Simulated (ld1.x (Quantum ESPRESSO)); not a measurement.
# Silver: generating and testing a TM potential

Aim: build the potential from the settings below, then test how well it stands in for the atom: other configurations, scattering, ghost states and the plane-wave cutoff that it needs.

The numbers are computed with ld1.x (Quantum ESPRESSO) 7.5 (PBE, scalar-relativistic, spin-unpolarised reference atom).

## (1) Starting point

Typed settings, in words:

```json
{"element": "silver (Ag, Z = 47)", "type": "norm-conserving Troullier–Martins (Kleinman–Bylander form)", "frozen core": "[Kr]", "valence charge": "11", "reference configuration": "4d10 5s1 5p0", "partial waves": "5p (bound, empty): rc 5.10 bohr; 4d (bound): rc 1.65 bohr; 5s (bound): rc 2.70 bohr", "local potential": "the s channel", "core correction": "not asked for"}
```

The nodes and maxima of the atom's own shells, from an earlier all-electron run, set the scale for the radii.

All-electron outer shells of the reference configuration (PBE, scalar-relativistic, ld1.x):

```json
{"shell": "4s", "level (eV)": "-95.05", "outermost node (bohr)": "0.44", "outermost maximum (bohr)": "0.82"}
{"shell": "4p", "level (eV)": "-58.57", "outermost node (bohr)": "0.44", "outermost maximum (bohr)": "0.87"}
{"shell": "4d", "level (eV)": "-7.44", "outermost node (bohr)": "0.43", "outermost maximum (bohr)": "1.04"}
{"shell": "5s", "level (eV)": "-4.40", "outermost node (bohr)": "1.11", "outermost maximum (bohr)": "2.49"}
{"shell": "5p", "level (eV)": "-0.74", "outermost node (bohr)": "1.25", "outermost maximum (bohr)": "3.86"}
```

## (2) Generating the potential

Ag.in reads:

```
 &input
   title='Ag', zed=47., rel=1, dft='PBE', iswitch=3,
   config='[Kr] 4d10 5s1 5p0',
   nld=3, rlderiv=5.55, eminld=-3.0, emaxld=5.0, deld=0.02
 /
 &inputp
   pseudotype=2, tm=.true., lloc=0,
   nlcc=.false.,
   file_pseudopw='Ag.UPF', file_wfcaegen='ae.wfc', file_wfcncgen='nc.wfc', file_beta='beta', file_chi='chi'
 /
3
5P  2  1   0.00   0.00  5.10  5.10  0.0
4D  3  2  10.00   0.00  1.65  1.65  0.0
5S  1  0   1.00   0.00  2.70  2.70  0.0
 &test
   configts(1)='4d10 5s1 5p0'
 /
```

Command:

```
$ ld1.x < Ag.in > Ag.out
```

Output in Ag.out (without the banner and most projector matrices):

```text
     Program LD1 v.7.5
     --------------------------- All-electron run ----------------------------

     Ag
     scalar relativistic calculation

     atomic number is 47.00
     dft =PBE   lsd =0 sic =0 latt =0  beta=0.20 tr2=1.0E-14
     Exchange-correlation= PBE
                           (   1   4   3   4   0   0   0)
     mesh =1237 r(mesh) =  99.46963 a.u. xmin = -7.00 dx = 0.01250
     1 Ry =  13.60569312 eV, c = 137.03599908

     n l     nl                  e(Ry)          e(Ha)          e(eV)
     1 0     1S 1( 2.00)     -1861.7536      -930.8768    -25330.4483
     2 0     2S 1( 2.00)      -274.1154      -137.0577     -3729.5296
     2 1     2P 1( 6.00)      -245.8688      -122.9344     -3345.2153
     3 0     3S 1( 2.00)       -50.2523       -25.1262      -683.7174
     3 1     3P 1( 6.00)       -40.9750       -20.4875      -557.4932
     4 0     4S 1( 2.00)        -6.9861        -3.4931       -95.0511
     4 1     4P 1( 6.00)        -4.3046        -2.1523       -58.5668
     3 2     3D 1(10.00)       -26.3476       -13.1738      -358.4778
     4 2     4D 1(10.00)        -0.5471        -0.2735        -7.4433
     5 0     5S 1( 1.00)        -0.3237        -0.1619        -4.4046
     5 1     5P 1( 0.00)        -0.0541        -0.0271        -0.7367

     final scf error:  5.8E-15 reached in  29 iterations

     Etot =  -10632.075544 Ry,   -5316.037772 Ha, -144656.757108 eV

     Ekin =   11045.682223 Ry,    5522.841111 Ha,  150284.162659 eV
     Encl =  -25700.050737 Ry,  -12850.025369 Ha, -349667.003579 eV
     Eh   =    4320.465290 Ry,    2160.232645 Ha,   58782.924888 eV
     Exc  =    -298.172319 Ry,    -149.086160 Ha,   -4056.841075 eV

     normalization and overlap integrals

     s(1S/1S) =  1.000000  <r> =   0.0311  <r2> =    0.0013  r(max) =   0.0202
     s(2S/2S) =  1.000000  <r> =   0.1349  <r2> =    0.0215  r(max) =   0.1136
     s(2P/2P) =  1.000000  <r> =   0.1177  <r2> =    0.0169  r(max) =   0.0907
     s(3S/3S) =  1.000000  <r> =   0.3685  <r2> =    0.1553  r(max) =   0.3328
     s(3P/3P) =  1.000000  <r> =   0.3676  <r2> =    0.1569  r(max) =   0.3246
     s(4S/4S) =  1.000000  <r> =   0.9120  <r2> =    0.9431  r(max) =   0.8186
     s(4P/4P) =  1.000000  <r> =   1.0010  <r2> =    1.1499  r(max) =   0.8714
     s(3D/3D) =  1.000000  <r> =   0.3458  <r2> =    0.1425  r(max) =   0.2725
     s(4D/4D) =  1.000000  <r> =   1.4179  <r2> =    2.5077  r(max) =   1.0381
     s(5S/5S) =  1.000000  <r> =   3.1661  <r2> =   11.7172  r(max) =   2.4902
     s(5P/5P) =  1.000000  <r> =   5.3534  <r2> =   35.0967  r(max) =   3.8569

     ------------------------ End of All-electron run ------------------------

     --------------------- Generating NC pseudopotential ---------------------

      Generating local pot.: lloc=0, matching radius rcloc =   2.7000

      Wfc   5P  rcut= 5.078  Using Troullier-Martins method

      Wfc   4D  rcut= 1.648  Using Troullier-Martins method

     ------------------- End of pseudopotential generation -------------------

     [... the all-electron block is printed once more ...]


     Computing logarithmic derivative in   5.57684
     Computing logarithmic derivative in   5.57684
     Computing the partial wave expansion
       no projector for channel:   0
     R is outside the sphere for l=    1 j= 0.00
     R is outside the sphere for l=    2 j= 0.00

     ---------------------- Testing the pseudopotential ----------------------

     Ag
     scalar relativistic calculation

     atomic number is 47.00   valence charge is 11.00
     dft =PBE   lsd =0 sic =0 latt =0  beta=0.20 tr2=1.0E-14
     mesh =1237 r(mesh) =  99.46963 xmin = -7.00 dx = 0.01250

     n l     nl             e AE (Ry)        e PS (Ry)    De AE-PS (Ry)
     3 2     4D   1(10.00)       -0.54707       -0.54707        0.00000
     1 0     5S   1( 1.00)       -0.32373       -0.32374        0.00000
     2 1     5P   1( 0.00)       -0.05415       -0.05415        0.00000

     eps = 2.5E-15  iter = 20

     Etot =  -10632.075544 Ry,   -5316.037772 Ha, -144656.757108 eV
     Etotps =   -74.086419 Ry,     -37.043209 Ha,   -1007.997081 eV

     Ekin =      66.283463 Ry,      33.141732 Ha,     901.832459 eV
     Encl =    -124.517077 Ry,     -62.258539 Ha,   -1694.141140 eV
     Ehrt =      71.721390 Ry,      35.860695 Ha,     975.819218 eV
     Ecxc =     -11.534221 Ry,      -5.767111 Ha,    -156.931077 eV
     Epseu=     -76.039973 Ry,     -38.019987 Ha,   -1034.576542 eV

     ---------------------- End of pseudopotential test ----------------------
```

It took 1.6 s on 1 thread of Neoverse-V1, shared host. (Generation and the later configuration tests together.)

Partial waves on a coarse radial grid (AE all-electron, PS pseudo):

```tsv
r (bohr)	5s AE	5s PS
0.255	0.1659	0.0331
0.510	-0.1299	0.0716
0.765	-0.2611	0.1215
1.020	-0.0851	0.1888
1.275	0.1566	0.2769
1.530	0.3551	0.3808
1.785	0.4900	0.4839
2.040	0.5694	0.5634
2.295	0.6067	0.6055
2.550	0.6142	0.6142
2.805	0.6014	0.6014
3.060	0.5754	0.5754
3.315	0.5412	0.5412
3.570	0.5027	0.5027
3.825	0.4622	0.4622
4.080	0.4218	0.4218
4.335	0.3825	0.3825
4.590	0.3451	0.3451
4.845	0.3100	0.3100
5.100	0.2774	0.2774
5.355	0.2475	0.2475
5.610	0.2202	0.2202
5.865	0.1954	0.1954
6.120	0.1730	0.1730
6.375	0.1528	0.1528
6.630	0.1347	0.1347
```

## (3) Testing the new file in other configurations

Ag.test.in reads:

```
 &input
   title='Ag', zed=47., rel=1, dft='PBE', iswitch=2,
   config='[Kr] 4d10 5s1 5p0'
 /
 &test
   file_pseudo='Ag.UPF', nconf=8,
   configts(1)='4d10 5s1 5p0',
   configts(2)='4d10 5s0 5p0',
   configts(3)='4d9 5s0 5p0',
   configts(4)='4d8 5s0 5p0',
   configts(5)='4d7 5s0 5p0',
   configts(6)='4d9 5s1 5p1',
   configts(7)='4d9 5s1 5p0',
   configts(8)='4d9 5s2 5p0'
 /
```

Command:

```
$ ld1.x < Ag.test.in > Ag.test.out
```

Ag.test.out, the pseudopotential blocks, each with the warnings that came before it:

```text
     ---------------------- Testing the pseudopotential ----------------------

     Ag
     scalar relativistic calculation

     atomic number is 47.00   valence charge is 11.00
     dft =PBE   lsd =0 sic =0 latt =0  beta=0.20 tr2=1.0E-14
     mesh =1237 r(mesh) =  99.46963 xmin = -7.00 dx = 0.01250

     n l     nl             e AE (Ry)        e PS (Ry)    De AE-PS (Ry)
     3 2     4D   1(10.00)       -0.54707       -0.54707        0.00000
     1 0     5S   1( 1.00)       -0.32373       -0.32374        0.00000
     2 1     5P   1( 0.00)       -0.05415       -0.05415        0.00000

     eps = 1.2E-15  iter = 20

     Etot =  -10632.075544 Ry,   -5316.037772 Ha, -144656.757108 eV
     Etotps =   -74.086419 Ry,     -37.043210 Ha,   -1007.997082 eV

     Ekin =      66.283463 Ry,      33.141732 Ha,     901.832458 eV
     Encl =    -124.517077 Ry,     -62.258539 Ha,   -1694.141140 eV
     Ehrt =      71.721390 Ry,      35.860695 Ha,     975.819219 eV
     Ecxc =     -11.534221 Ry,      -5.767111 Ha,    -156.931077 eV
     Epseu=     -76.039973 Ry,     -38.019987 Ha,   -1034.576542 eV

     ---------------------- End of pseudopotential test ----------------------

     ---------------------- Testing the pseudopotential ----------------------

     Ag
     scalar relativistic calculation

     atomic number is 47.00   valence charge is 11.00
     dft =PBE   lsd =0 sic =0 latt =0  beta=0.20 tr2=1.0E-14
     mesh =1237 r(mesh) =  99.46963 xmin = -7.00 dx = 0.01250

     n l     nl             e AE (Ry)        e PS (Ry)    De AE-PS (Ry)
     3 2     4D   1(10.00)       -1.14941       -1.14631       -0.00310
     1 0     5S   1( 0.00)       -0.82952       -0.82823       -0.00130
     2 1     5P   1( 0.00)       -0.46274       -0.46418        0.00144

     eps = 9.3E-15  iter =  8

     Etot =  -10631.505396 Ry,   -5315.752698 Ha, -144648.999851 eV
     Etotps =   -73.516671 Ry,     -36.758336 Ha,   -1000.245266 eV
     dEtot_ae =       0.570148 Ry
     dEtot_ps =       0.569748 Ry,   Delta E=       0.000400 Ry

     Ekin =      67.132237 Ry,      33.566118 Ha,     913.380610 eV
     Encl =    -117.515544 Ry,     -58.757772 Ha,   -1598.880425 eV
     Ehrt =      65.376215 Ry,      32.688108 Ha,     889.488725 eV
     Ecxc =     -11.186607 Ry,      -5.593303 Ha,    -152.201536 eV
     Epseu=     -77.322973 Ry,     -38.661486 Ha,   -1052.032639 eV

     ---------------------- End of pseudopotential test ----------------------

     ---------------------- Testing the pseudopotential ----------------------

     Ag
     scalar relativistic calculation

     atomic number is 47.00   valence charge is 11.00
     dft =PBE   lsd =0 sic =0 latt =0  beta=0.20 tr2=1.0E-14
     mesh =1237 r(mesh) =  99.46963 xmin = -7.00 dx = 0.01250

     n l     nl             e AE (Ry)        e PS (Ry)    De AE-PS (Ry)
     3 2     4D   1( 9.00)       -2.12347       -2.14125        0.01778  !
     1 0     5S   1( 0.00)       -1.52825       -1.52725       -0.00100
     2 1     5P   1( 0.00)       -1.05448       -1.06398        0.00950  !

     eps = 5.2E-16  iter =  9

     Etot =  -10629.880051 Ry,   -5314.940025 Ha, -144626.885902 eV
     Etotps =   -71.885176 Ry,     -35.942588 Ha,    -978.047643 eV
     dEtot_ae =       2.195493 Ry
     dEtot_ps =       2.201243 Ry,   Delta E=      -0.005750 Ry

     Ekin =      64.486077 Ry,      32.243038 Ha,     877.377771 eV
     Encl =    -107.366983 Ry,     -53.683492 Ha,   -1460.802223 eV
     Ehrt =      55.653044 Ry,      27.826522 Ha,     757.198238 eV
     Ecxc =     -10.260485 Ry,      -5.130242 Ha,    -139.601008 eV
     Epseu=     -74.396829 Ry,     -37.198414 Ha,   -1012.220422 eV

     ---------------------- End of pseudopotential test ----------------------

     Warning: n=2, l=1 expected 0 nodes, found 1
     ---------------------- Testing the pseudopotential ----------------------

     Ag
     scalar relativistic calculation

     atomic number is 47.00   valence charge is 11.00
     dft =PBE   lsd =0 sic =0 latt =0  beta=0.20 tr2=1.0E-14
     mesh =1237 r(mesh) =  99.46963 xmin = -7.00 dx = 0.01250

     n l     nl             e AE (Ry)        e PS (Ry)    De AE-PS (Ry)
     3 2     4D   1( 8.00)       -3.21492       -3.26617        0.05125  !
     1 0     5S   1( 0.00)       -2.31048       -2.32081        0.01033  !
     2 1     5P   1( 0.00)       -1.74292       -1.77275        0.02984  !

     eps = 4.4E-15  iter = 10

     Etot =  -10627.219911 Ry,   -5313.609956 Ha, -144590.692866 eV
     Etotps =   -69.190963 Ry,     -34.595482 Ha,    -941.391010 eV
     dEtot_ae =       4.855632 Ry
     dEtot_ps =       4.895456 Ry,   Delta E=      -0.039824 Ry

     Ekin =      60.678742 Ry,      30.339371 Ha,     825.576342 eV
     Encl =     -96.452038 Ry,     -48.226019 Ha,   -1312.296835 eV
     Ehrt =      45.771792 Ry,      22.885896 Ha,     622.756962 eV
     Ecxc =      -9.180517 Ry,      -4.590258 Ha,    -124.907296 eV
     Epseu=     -70.008942 Ry,     -35.004471 Ha,    -952.520183 eV

     ---------------------- End of pseudopotential test ----------------------

     Warning: n=3, l=2 expected 0 nodes, found 1
     ---------------------- Testing the pseudopotential ----------------------

     Ag
     scalar relativistic calculation

     atomic number is 47.00   valence charge is 11.00
     dft =PBE   lsd =0 sic =0 latt =0  beta=0.20 tr2=1.0E-14
     mesh =1237 r(mesh) =  99.46963 xmin = -7.00 dx = 0.01250

     n l     nl             e AE (Ry)        e PS (Ry)    De AE-PS (Ry)
     3 2     4D   1( 7.00)       -4.40306       -4.49237        0.08932  !
     1 0     5S   1( 0.00)       -3.16250       -3.20090        0.03840  !
     2 1     5P   1( 0.00)       -2.50954       -2.57044        0.06090  !

     eps = 6.7E-17  iter =  9

     Etot =  -10623.418864 Ry,   -5311.709432 Ha, -144538.976976 eV
     Etotps =   -65.319122 Ry,     -32.659561 Ha,    -888.711926 eV
     dEtot_ae =       8.656680 Ry
     dEtot_ps =       8.767297 Ry,   Delta E=      -0.110617 Ry

     Ekin =      55.810058 Ry,      27.905029 Ha,     759.334522 eV
     Encl =     -85.052816 Ry,     -42.526408 Ha,   -1157.202515 eV
     Ehrt =      36.223672 Ry,      18.111836 Ha,     492.848162 eV
     Ecxc =      -7.995364 Ry,      -3.997682 Ha,    -108.782470 eV
     Epseu=     -64.304671 Ry,     -32.152336 Ha,    -874.909625 eV

     ---------------------- End of pseudopotential test ----------------------

     ---------------------- Testing the pseudopotential ----------------------

     Ag
     scalar relativistic calculation

     atomic number is 47.00   valence charge is 11.00
     dft =PBE   lsd =0 sic =0 latt =0  beta=0.20 tr2=1.0E-14
     mesh =1237 r(mesh) =  99.46963 xmin = -7.00 dx = 0.01250

     n l     nl             e AE (Ry)        e PS (Ry)    De AE-PS (Ry)
     3 2     4D   1( 9.00)       -0.92072       -0.93368        0.01296  !
     1 0     5S   1( 1.00)       -0.49606       -0.49272       -0.00334
     2 1     5P   1( 1.00)       -0.15316       -0.15273       -0.00043

     eps = 4.0E-15  iter = 16

     Etot =  -10631.445495 Ry,   -5315.722747 Ha, -144648.184856 eV
     Etotps =   -73.450075 Ry,     -36.725038 Ha,    -999.339187 eV
     dEtot_ae =       0.630049 Ry
     dEtot_ps =       0.636344 Ry,   Delta E=      -0.006295 Ry

     Ekin =      63.693618 Ry,      31.846809 Ha,     866.595818 eV
     Encl =    -121.096389 Ry,     -60.548195 Ha,   -1647.600308 eV
     Ehrt =      67.662588 Ry,      33.831294 Ha,     920.596414 eV
     Ecxc =     -10.988950 Ry,      -5.494475 Ha,    -149.512276 eV
     Epseu=     -72.720943 Ry,     -36.360472 Ha,    -989.418835 eV

     ---------------------- End of pseudopotential test ----------------------

     ---------------------- Testing the pseudopotential ----------------------

     Ag
     scalar relativistic calculation

     atomic number is 47.00   valence charge is 11.00
     dft =PBE   lsd =0 sic =0 latt =0  beta=0.20 tr2=1.0E-14
     mesh =1237 r(mesh) =  99.46963 xmin = -7.00 dx = 0.01250

     n l     nl             e AE (Ry)        e PS (Ry)    De AE-PS (Ry)
     3 2     4D   1( 9.00)       -1.41433       -1.42971        0.01538  !
     1 0     5S   1( 1.00)       -0.93802       -0.93657       -0.00145
     2 1     5P   1( 0.00)       -0.53653       -0.53915        0.00262

     eps = 6.2E-15  iter = 17

     Etot =  -10631.108892 Ry,   -5315.554446 Ha, -144643.605148 eV
     Etotps =   -73.112908 Ry,     -36.556454 Ha,    -994.751787 eV
     dEtot_ae =       0.966651 Ry
     dEtot_ps =       0.973511 Ry,   Delta E=      -0.006860 Ry

     Ekin =      63.734071 Ry,      31.867036 Ha,     867.146218 eV
     Encl =    -115.498908 Ry,     -57.749454 Ha,   -1571.442698 eV
     Ehrt =      62.485715 Ry,      31.242857 Ha,     850.161459 eV
     Ecxc =     -10.711338 Ry,      -5.355669 Ha,    -145.735179 eV
     Epseu=     -73.122448 Ry,     -36.561224 Ha,    -994.881587 eV

     ---------------------- End of pseudopotential test ----------------------

     ---------------------- Testing the pseudopotential ----------------------

     Ag
     scalar relativistic calculation

     atomic number is 47.00   valence charge is 11.00
     dft =PBE   lsd =0 sic =0 latt =0  beta=0.20 tr2=1.0E-14
     mesh =1237 r(mesh) =  99.46963 xmin = -7.00 dx = 0.01250

     n l     nl             e AE (Ry)        e PS (Ry)    De AE-PS (Ry)
     3 2     4D   1( 9.00)       -0.78718       -0.80301        0.01583  !
     1 0     5S   1( 2.00)       -0.40805       -0.40667       -0.00138
     2 1     5P   1( 0.00)       -0.09034       -0.09006       -0.00028

     eps = 5.7E-16  iter = 16

     Etot =  -10631.775891 Ry,   -5315.887945 Ha, -144652.680124 eV
     Etotps =   -73.778580 Ry,     -36.889290 Ha,   -1003.808716 eV
     dEtot_ae =       0.299653 Ry
     dEtot_ps =       0.307839 Ry,   Delta E=      -0.008186 Ry

     Ekin =      63.148732 Ry,      31.574366 Ha,     859.182273 eV
     Encl =    -122.658459 Ry,     -61.329230 Ha,   -1668.853354 eV
     Ehrt =      69.045187 Ry,      34.522594 Ha,     939.407631 eV
     Ecxc =     -11.123736 Ry,      -5.561868 Ha,    -151.346145 eV
     Epseu=     -72.190304 Ry,     -36.095152 Ha,    -982.199121 eV

     ---------------------- End of pseudopotential test ----------------------
```

Excitation and ionisation energies from 4d10 5s1 5p0, with the error of the potential. A star marks tests that logged a warning.

| valence configuration | charge | ΔE all-electron (eV) | error AE − PS (meV) |
| --- | --- | --- | --- |
| 4d10 5s0 5p0 | +1 | 7.757 | +5.4 |
| 4d9 5s0 5p0 | +2 | 29.871 | -78 |
| 4d8 5s0 5p0 * | +3 | 66.064 | -542 |
| 4d7 5s0 5p0 * | +4 | 117.780 | -1505 |
| 4d9 5s1 5p1 | 0 | 8.572 | -86 |
| 4d9 5s1 5p0 | +1 | 13.152 | -93 |
| 4d9 5s2 5p0 | 0 | 4.077 | -111 |

## (4) Logarithmic derivatives

Taken from the files of the generation run. The phase is arctan(r·u′/u) with u = r·R, unwrapped, with energies in Ry. A pole is an energy at which the radial function vanishes at the test radius. The pseudo phase is shifted by a multiple of π to meet the all-electron one at the reference energy. Levels narrower than the energy grid can be missing from the poles. The last column is the largest difference on the grid between −1 and +1 Ry.

| channel | radius (bohr) | reference (Ry) | poles AE | poles PS | window around the reference with phases within 0.05 rad (Ry) | largest difference near zero (rad) |
| --- | --- | --- | --- | --- | --- | --- |
| s | 5.58 | -0.32 | -0.26, 1.10, 3.32 | -0.26, 1.07, 3.01 | below 1.7 | 0.046 |
| p | 5.58 | -0.05 | 0.15, 1.55, 3.87 | 0.15, 1.48, 3.77 | below 0.6 | 0.101 |
| d | 5.58 | -0.55 | -0.55, 0.79, 2.46, 4.92 | -0.55, 0.81, 2.62 | below 1.2 | 0.032 |

Phases (rad) along the scan:

```tsv
E (Ry)	p AE	p PS	s AE	s PS
-3.00	1.466	1.466	1.465	1.465
-2.52	1.456	1.456	1.454	1.454
-2.04	1.443	1.443	1.440	1.440
-1.56	1.423	1.423	1.419	1.419
-1.08	1.391	1.391	1.382	1.382
-0.60	1.317	1.317	1.270	1.270
-0.12	0.439	0.438	-1.777	-1.778
0.36	-1.773	-1.778	-3.281	-3.326
0.84	-4.044	-4.145	-4.619	-4.627
1.32	-4.647	-4.665	-4.771	-4.785
1.80	-4.767	-4.792	-4.980	-5.099
2.28	-4.947	-5.096	-7.427	-7.625
2.76	-7.383	-7.594	-7.768	-7.812
3.24	-7.763	-7.787	-7.845	-7.888
3.72	-7.838	-7.849	-7.899	-8.003
4.20	-7.888	-7.896	-7.984	-10.424
4.68	-7.956	-7.960	-8.675	-10.915
```

## (5) Plane-wave convergence, by spherical Bessel functions

This step uses the generator's waves and projectors in a separate script. Basis: spherical Bessel functions vanishing at 20 bohr, q² up to the cutoff; potential fixed at the reference.

All-electron valence levels (Ry): 5p -0.0541, 4d -0.5471, 5s -0.3237. The lowest levels of each channel (Ry) by cutoff; the last column sums, over occupied levels, occupation times the distance from the level at 400 Ry. A positive value at high cutoff is not a bound level.

```tsv
cutoff (Ry)	p #1	d #1	s #1	f #1	Σ f·Δε (mRy)
8	-0.0541	0.0593	-0.3210	0.1106	6067.0
18	-0.0541	0.0565	-0.3235	0.1106	6035.9
35	-0.0541	-0.3984	-0.3237	0.1106	1486.7
50	-0.0541	-0.5358	-0.3237	0.1106	113.0
70	-0.0541	-0.5468	-0.3237	0.1106	2.3
80	-0.0541	-0.5469	-0.3237	0.1106	1.5
100	-0.0541	-0.5470	-0.3237	0.1106	0.9
120	-0.0541	-0.5471	-0.3237	0.1106	0.2
400	-0.0541	-0.5471	-0.3237	0.1106	0.0
```

The sum stays within 10 mRy from 70 Ry and within 1 mRy from 100 Ry. The sum leaves out empty levels, which can need more. Ghost test: no level below the all-electron spectrum of its channel (p, d, s, f tested).

## (6) What came out

| quantity | value |
| --- | --- |
| cutoffs for 10 and 1 mRy, occupied levels | 70 Ry and 100 Ry |
| bound ghosts | none found |
| largest test error (AE − PS) | -1505 meV, for 4d7 5s0 5p0 (one of 2 tests with a warning) |
| largest phase difference near zero energy, channels read | 0.101 rad |

The worst unpolarised test, 4d7 5s0 5p0, is off by 1505 meV on 117.8 eV; by total energies transferability rates as poor. That test lies far up in energy; among those under 40 eV, nearer to bonding, the largest error is 111 meV. The potential is of middling hardness: the looser tolerance needs 70 Ry. The slowest occupied level is 4d: taken alone it needs 70 Ry to come within 1 mRy, against 15 Ry for 5s. The Bessel-basis test finds no level below the valence levels. These are tests on the free atom; a crystal test is still owed.
